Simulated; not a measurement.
# CoRh2O4: the cost of one run

Program: an electronic-structure code. Level of theory: DFT PBE+U (U_eff = 3.3 eV on Co 3d), scalar-relativistic, plane waves, PAW. These are calculated values, not measurements.

**1. The system as given**

The structure is cubic, space group Fd-3m (No. 227). Conventional cell: a = 8.604 Å, b = 8.604 Å, c = 8.604 Å, α = 90.00°, β = 90.00°, γ = 90.00°. Co (site symmetry -43m) has 4 O at 2.02 Å as nearest neighbours. Rh (site symmetry -3m) has 6 O at 2.06 Å as nearest neighbours. Around O (site symmetry 3m) lie 1 Co at 2.02 Å and 3 Rh at 2.06 Å.

As a file:

```cif
data_structure
_symmetry_space_group_name_H-M 'P 1'
_symmetry_Int_Tables_number 1
_cell_length_a 6.0840
_cell_length_b 6.0840
_cell_length_c 6.0840
_cell_angle_alpha 60.000
_cell_angle_beta 60.000
_cell_angle_gamma 60.000
_cell_volume 159.24
loop_
_atom_site_label
_atom_site_type_symbol
_atom_site_fract_x
_atom_site_fract_y
_atom_site_fract_z
_atom_site_occupancy
Co1 Co 0.50000 0.50000 0.50000 1
Co2 Co 0.75000 0.75000 0.75000 1
Rh1 Rh 0.12500 0.12500 0.62500 1
Rh2 Rh 0.12500 0.12500 0.12500 1
Rh3 Rh 0.12500 0.62500 0.12500 1
Rh4 Rh 0.62500 0.12500 0.12500 1
O1 O 0.88568 0.34295 0.88568 1
O2 O 0.88568 0.88568 0.88568 1
O3 O 0.88568 0.88568 0.34295 1
O4 O 0.36432 0.36432 0.90705 1
O5 O 0.36432 0.90705 0.36432 1
O6 O 0.34295 0.88568 0.88568 1
O7 O 0.36432 0.36432 0.36432 1
O8 O 0.90705 0.36432 0.36432 1
```

The moments start at Co 2.67, -2.67 μB.

**2. A single point with the electronic structure**

Contents of input.yaml:

```yaml
crystal:
  lattice:
    - [0.0, 4.3020194874, 4.3020194874]
    - [4.3020194874, 0.0, 4.3020194874]
    - [4.3020194874, 4.3020194874, 0.0]
  atoms:
    - { symbol: Co, position: [0.5, 0.5, 0.5], spin: 2.67 }
    - { symbol: Co, position: [0.75, 0.75, 0.75], spin: -2.67 }
    - { symbol: Rh, position: [0.1249999999, 0.1249999999, 0.6250000004] }
    - { symbol: Rh, position: [0.1249999999, 0.1249999999, 0.1249999999] }
    - { symbol: Rh, position: [0.1249999999, 0.6250000004, 0.1249999999] }
    - { symbol: Rh, position: [0.6250000004, 0.1249999999, 0.1249999999] }
    - { symbol: O, position: [0.885684213, 0.342947361, 0.885684213] }
    - { symbol: O, position: [0.885684213, 0.885684213, 0.885684213] }
    - { symbol: O, position: [0.885684213, 0.885684213, 0.342947361] }
    - { symbol: O, position: [0.3643157865, 0.3643157865, 0.9070526405] }
    - { symbol: O, position: [0.3643157865, 0.9070526405, 0.3643157865] }
    - { symbol: O, position: [0.342947361, 0.885684213, 0.885684213] }
    - { symbol: O, position: [0.3643157865, 0.3643157865, 0.3643157865] }
    - { symbol: O, position: [0.9070526405, 0.3643157865, 0.3643157865] }
basis:
  ecutwfc: 420
  ecutrho_ratio: 4
kpoints:
  mp_grid: { grid: [4, 4, 4] }
  band_path:
    path:
      - [[0.0, 0.0, 0.0], [0.5, 0.0, 0.5], [0.625, 0.25, 0.625]]
      - [[0.375, 0.375, 0.75], [0.0, 0.0, 0.0], [0.5, 0.5, 0.5], [0.5, 0.25, 0.75], [0.5, 0.0, 0.5]]
    npoints: 10
hamiltonian:
  xc: pbe
  hubbard: { sites: [{ species: Co, l: d, u_eff: 3.3 }] }
scf:
  occupations: { method: gaussian, width: 0.05 }
  lower_state_search: "off"
  n_extra_bands: 48
output:
  forces: true
  stress: true
  eigenvalues: true
  populations: true
  hubbard: { sites: [{ species: Co, l: d }] }
  dos: { projected: true, de: 0.02, nscf_kmesh: { grid: [6, 6, 6] } }
  bader: false
magnetization:
  spin_polarized: true
checkpoint:
  read: start.run
  write: ck
  compress: false
  write_wavefunctions: false
  write_every: 100000
```

start.run is the folder with the converged state of an earlier run on this cell.

Launch:

```bash
dft run input.yaml --threads 4 --pin off --max-ram 10240MiB --backend cpu --events-out ev --progress --plain --runs-dir out
```

Q: Estimate wall time and peak memory on 4 threads of Intel Xeon Platinum 8488C (Sapphire Rapids), shared host.

About 63 s, with a peak of 2 GiB.
